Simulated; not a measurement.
# Bi2W: the cost of one run

Program: an electronic-structure code. Level of theory: DFT PBE, scalar-relativistic, plane waves, PAW. These are calculated values, not measurements.

### 1 The system as given

The structure is hexagonal, space group P-6m2 (No. 187). Conventional cell: a = 2.916 Å, b = 2.916 Å, c = 3.901 Å, α = 90.00°, β = 90.00°, γ = 120.00°. Around W (site symmetry -6m2) lie 6 N at 2.09 Å. Around N (site symmetry 3m) lie 1 N at 1.42 Å.

Coordinates:

```
CELL_PARAMETERS angstrom
2.91641 0.00000 0.00000
-1.45821 2.52569 0.00000
0.00000 0.00000 3.90111
ATOMIC_POSITIONS crystal
W 0.66667 0.33333 0.50000
N 0.00000 0.00000 0.81825
N 0.00000 0.00000 0.18175
```

The structure comes from the Materials Project (structure only).

### 2 Substitution of an element: N → Bi, first probe

The change: Bi takes all sites of N, and lengths are scaled by 1.304 as a first guess of the size; strain xx, yy, zz, yz, xz, xy = +0.1, +0.1, +0.1, +0.0, +0.0, +0.0 %.

File input.yaml:

```yaml
crystal:
  lattice:
    - [3.8064981235, 0.0, 0.0]
    - [-1.9032490617, 3.2965240743, 0.0]
    - [0.0, 0.0, 5.0917238293]
  atoms:
    - { symbol: W, position: [0.66666667, 0.33333333, 0.5] }
    - { symbol: Bi, position: [0.0, 0.0, 0.81824904] }
    - { symbol: Bi, position: [0.0, 0.0, 0.18175096] }
basis:
  ecutwfc: 420
kpoints:
  mp_grid: { grid: [6, 6, 4] }
hamiltonian:
  xc: pbe
scf:
  occupations: { method: gaussian, width: 0.1 }
output:
  forces: true
  stress: true
  eigenvalues: true
```

Launch:

```
$ dft run input.yaml --threads 1 --pin off --max-ram 1331MiB --backend cpu --events-out ev --progress --plain --runs-dir out
```

What time and memory should one allow on 1 thread of an x86-64 CPU, shared host?

About 6.9 s, with a peak of 0.34 GiB.
